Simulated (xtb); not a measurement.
**GFN-FF run of doublet C4H11AlSi−**

What is the solvation energy at fixed shape (ALPB, hexane) of doublet C4H11AlSi− at GFN-FF? 

The calculation is run with xtb 6.7.1.

3 further runs of the same task are left out: 1 that didn't finish, 2 set aside as unsound or not needed.

### Step 1. Starting point

C4H11AlSi−: 17 atoms, total charge -1, spin state doublet. As SMILES of the parent species, `C=[C]([AlH2])C[SiH2]C`. Geometry: optimised at GFN2-xTB. This is one conformer, not always the lowest.

Bond lengths: C1–C2 1.336 Å, C2–Al3 1.987 Å, C2–C4 1.501 Å, C4–Si5 1.907 Å, Si5–C6 1.902 Å, C1–H7 1.083 Å, C1–H8 1.087 Å, Al3–H9 1.554 Å, Al3–H10 1.556 Å, C4–H11 1.093 Å, C4–H12 1.093 Å, Si5–H13 1.469 Å, Si5–H14 1.469 Å, C6–H15 1.095 Å, C6–H16 1.086 Å, C6–H17 1.090 Å. Some angles: C1–C2–Al3 110.9°, C1–C2–C4 121.8°, Al3–C2–C4 127.1°, C2–C4–Si5 109.7°, C4–Si5–C6 106.6°, C2–C1–H7 124.5°, C2–C1–H8 119.6°, C2–Al3–H9 116.2°, C2–Al3–H10 127.3°, C2–C4–H11 111.1°.

### Step 2. A single-point energy at GFN-FF

File struc.xyz:

```xyz
17

C     -2.06139700    -1.11528200    -0.15069400
C     -0.73536300    -0.96782300    -0.07771900
Al     0.06443700    -0.84570700    -1.89235300
C     -0.03070900    -0.78848700     1.23562400
Si     0.56383000     1.01582500     1.40436300
C      1.29507100     1.50607800    -0.28172100
H     -2.72420200    -1.13942800     0.70505900
H     -2.53682300    -1.21839800    -1.12220600
H     -0.93325300    -0.69611100    -3.07391500
H      1.55571100    -1.05699600    -2.28269100
H     -0.67695100    -1.07016900     2.07133200
H      0.84605100    -1.44096600     1.26127400
H     -0.55959300     1.90605200     1.72470200
H      1.59921600     1.11814700     2.44095900
H      0.50894500     1.53343700    -1.04289400
H      1.77019700     2.48197900    -0.26772000
H      2.03603200     0.77735000    -0.61099900
```

Command:

```sh
$ xtb struc.xyz -c -1 --uhf 1 --sp --gfnff > xtb.out 2> xtb.err
```

The log of the run:

```text
* xtb version 6.7.1
   ID    Z sym.   atoms
    1    6 C      1, 2, 4, 6
    2   13 Al     3
    3   14 Si     5
    4    1 H      7-17

           -------------------------------------------------
          |                Calculation Setup                |
           -------------------------------------------------

          program call               : xtb struc.xyz -c -1 --uhf 1 --sp --gfnff
          coordinate file            : struc.xyz
          omp threads                :                     1

          ==================== Thresholds ====================
          CN  :   150.00000
          rep :   500.00000
          disp:  2500.00000
          HB1 :   250.00000
          HB2 :   450.00000

          Pauling EN used:
          Z : 1  EN :  2.20
          Z : 6  EN :  2.55
          Z :13  EN :  1.61
          Z :14  EN :  1.90
          electric field strengths (au): 0.000

           -------------------------------------------------
          |           Force Field Initialization            |
           -------------------------------------------------

          distances ...
          ----------------------------------------
          generating topology and atomic info file ...
          pair mat ...
          computing topology distances matrix with Floyd-Warshall algo ...
          making topology EEQ charges ...
          #fragments for EEQ constrain: 1
          ----------------------------------------
          generating topology and atomic info file ...
          pair mat ...
          computing topology distances matrix with Floyd-Warshall algo ...
          making topology EEQ charges ...
          #fragments for EEQ constrain: 1
          rings ...
          # BATM   126
          # H in HB   4

  atom   neighbors  erfCN metchar sp-hybrid imet pi  qest     coordinates
    1  C       3    2.90   0.00         2    0    1  -0.078   -3.895476   -2.107578   -0.284770
    2  C       3    2.80   0.00         2    0    1  -0.079   -1.389635   -1.828920   -0.146868
    3  Al      3    2.87   0.22         2    1    0   0.010    0.121768   -1.598155   -3.576029
    4  C       4    3.48   0.00         3    0    0  -0.040   -0.058032   -1.490024    2.334991
    5  Si      4    3.47   0.05         3    0    0   0.004    1.065484    1.919631    2.653861
    6  C       4    3.48   0.00         3    0    0  -0.053    2.447330    2.846075   -0.532376
    7  H       1    0.97   0.00         0    0    0  -0.055   -5.147996   -2.153207    1.332368
    8  H       1    0.97   0.00         0    0    0  -0.055   -4.793901   -2.302439   -2.120662
    9  H       1    0.96   0.01         0    0    0  -0.099   -1.763593   -1.315459   -5.808857
   10  H       1    0.96   0.01         0    0    0  -0.099    2.939868   -1.997433   -4.313661
   11  H       1    0.97   0.00         0    0    0  -0.054   -1.279252   -2.022326    3.914250
   12  H       1    0.97   0.00         0    0    0  -0.054    1.598805   -2.723031    2.383462
   13  H       1    0.96   0.01         0    0    0  -0.081   -1.057478    3.601916    3.259214
   14  H       1    0.96   0.01         0    0    0  -0.081    3.022080    2.112992    4.612744
   15  H       1    0.97   0.00         0    0    0  -0.063    0.961767    2.897776   -1.970784
   16  H       1    0.97   0.00         0    0    0  -0.063    3.345188    4.690261   -0.505917
   17  H       1    0.97   0.00         0    0    0  -0.063    3.847543    1.468979   -1.154621

          #atoms :   17
          #bonds :   16
          #angl  :   27
          #tors  :   34
          #nmol  :   1
          #optfrag :   1
           -------------------------------------------------
          |                   G F N - F F                   |
          |          A general generic force-field          |
          |                  Version 1.0.3                  |
           -------------------------------------------------
          Number of HB bonds (bound hydrogen)     8
          Number of HB bonds (unbound hydrogen)   4
          Number of XB bonds                      0

 E+G (total)                   0 d,  0 h,  0 min,  0.000 sec
 distance/D3 list               ...        0 min,  0.000 sec (  0.952%)
 non bonded repulsion           ...        0 min,  0.000 sec ( 11.244%)
 dCN                            ...        0 min,  0.000 sec (  5.665%)
 EEQ energy and q               ...        0 min,  0.000 sec ( 13.954%)
 D3                             ...        0 min,  0.000 sec ( 11.315%)
 EEQ gradient                   ...        0 min,  0.000 sec (  2.569%)
 bonds                          ...        0 min,  0.000 sec (  6.294%)
 bend and torsion               ...        0 min,  0.000 sec ( 17.135%)
 bonded ATM                     ...        0 min,  0.000 sec (  5.931%)
 HB/XB (incl list setup)        ...        0 min,  0.000 sec ( 20.092%)

         :::::::::::::::::::::::::::::::::::::::::::::::::::::
         ::                     SUMMARY                     ::
         :::::::::::::::::::::::::::::::::::::::::::::::::::::
         :: total energy              -3.259373895382 Eh    ::
         :: gradient norm              0.040007373709 Eh/a0 ::
         ::.................................................::
         :: bond energy               -2.251644342371 Eh    ::
         :: angle energy               0.014846264618 Eh    ::
         :: torsion energy             0.000929705972 Eh    ::
         :: repulsion energy           0.104113607318 Eh    ::
         :: electrostat energy        -1.115328259793 Eh    ::
         :: dispersion energy         -0.011581705932 Eh    ::
         :: HB energy                  0.000000000000 Eh    ::
         :: XB energy                  0.000000000000 Eh    ::
         :: bonded atm energy         -0.000709165194 Eh    ::
         :: external energy            0.000000000000 Eh    ::
         :: add. restraining           0.000000000000 Eh    ::
         :: total charge              -1.000000000000 e     ::
         :::::::::::::::::::::::::::::::::::::::::::::::::::::

           -------------------------------------------------
          |                Property Printout                |
           -------------------------------------------------

molecular dipole:
                 x           y           z       tot (Debye)
 q only:        0.060      -0.011       0.085       0.267

           -------------------------------------------------
          | TOTAL ENERGY               -3.259373895382 Eh   |
          | GRADIENT NORM               0.040007373709 Eh/α |
           -------------------------------------------------
########################################################################
[WARNING] Runtime exception occurred
-1- gfnff_setup: Could not read topology file.
########################################################################

------------------------------------------------------------------------
------------------------------------------------------------------------
 total:
 * wall-time:     0 d,  0 h,  0 min,  0.005 sec
 *  cpu-time:     0 d,  0 h,  0 min,  0.005 sec
 * ratio c/w:     1.000 speedup
 SCF:
 * wall-time:     0 d,  0 h,  0 min,  0.001 sec
 *  cpu-time:     0 d,  0 h,  0 min,  0.001 sec
 * ratio c/w:     0.999 speedup
```

Standard error:

```text
normal termination of xtb
```

It took 0.023 s on 1 thread of Arm Neoverse N1, shared host.

### Step 3. A single-point energy at GFN-FF (ALPB hexane)

File input.inp:

```
$chrg -1
$spin 1
$end
```

File mol.xyz:

```xyz
17

C     -2.06139700    -1.11528200    -0.15069400
C     -0.73536300    -0.96782300    -0.07771900
Al     0.06443700    -0.84570700    -1.89235300
C     -0.03070900    -0.78848700     1.23562400
Si     0.56383000     1.01582500     1.40436300
C      1.29507100     1.50607800    -0.28172100
H     -2.72420200    -1.13942800     0.70505900
H     -2.53682300    -1.21839800    -1.12220600
H     -0.93325300    -0.69611100    -3.07391500
H      1.55571100    -1.05699600    -2.28269100
H     -0.67695100    -1.07016900     2.07133200
H      0.84605100    -1.44096600     1.26127400
H     -0.55959300     1.90605200     1.72470200
H      1.59921600     1.11814700     2.44095900
H      0.50894500     1.53343700    -1.04289400
H      1.77019700     2.48197900    -0.26772000
H      2.03603200     0.77735000    -0.61099900
```

Command:

```sh
$ xtb mol.xyz --alpb hexane -I input.inp --gff | tee xtb.out
```

The log of the run:

```text
* xtb version 6.7.1
[...]
      * Solvation model:               ALPB
        Solvent                        hexane
[...]
        Solvent mass                       8.6180E+01 g/mol
[...]
         ::                     SUMMARY                     ::
         :::::::::::::::::::::::::::::::::::::::::::::::::::::
         :: total energy              -3.300164580131 Eh    ::
         :: total w/o Gsolv           -3.259352814720 Eh    ::
         :: w/o Gsasa/hb/shift        -3.293181587527 Eh    ::
         :: gradient norm              0.039694923565 Eh/a0 ::
         ::.................................................::
         :: bond energy               -2.251644342371 Eh    ::
         :: angle energy               0.014846264618 Eh    ::
         :: torsion energy             0.000929705972 Eh    ::
         :: repulsion energy           0.104113607318 Eh    ::
         :: electrostat energy        -1.115307179131 Eh    ::
         :: dispersion energy         -0.011581705932 Eh    ::
         :: HB energy                  0.000000000000 Eh    ::
         :: XB energy                  0.000000000000 Eh    ::
         :: bonded atm energy         -0.000709165194 Eh    ::
         :: external energy            0.000000000000 Eh    ::
[...]
molecular dipole:
                 x           y           z       tot (Debye)
 q only:        0.071      -0.011       0.043       0.214
           -------------------------------------------------
          | TOTAL ENERGY               -3.300164580131 Eh   |
          | GRADIENT NORM               0.039694923565 Eh/α |
           -------------------------------------------------
########################################################################
[WARNING] Runtime exception occurred
-1- gfnff_setup: Could not read topology file.
########################################################################
[...]
```

Standard error:

```text
normal termination of xtb
```

It took 0.026 s on 1 thread of Arm Neoverse N1, shared host.

### Step 4. Results

Level: GFN-FF.

```
                                        quantity          value
       gas phase: steric energy (arbitrary zero)    -3.25937 Eh
                    gas phase: dispersion energy  -30.41 kJ/mol
    ALPB, hexane: steric energy (arbitrary zero)    -3.30016 Eh
                 ALPB, hexane: dispersion energy  -30.41 kJ/mol
        ALPB, hexane: solvent term in the energy  -107.2 kJ/mol
energy change from gas to solvent at fixed shape      -1.110 eV
```

**Reading.** The solvent model (ALPB, hexane) lowers the energy by 1.11 eV (−26 kcal/mol) at the same shape.
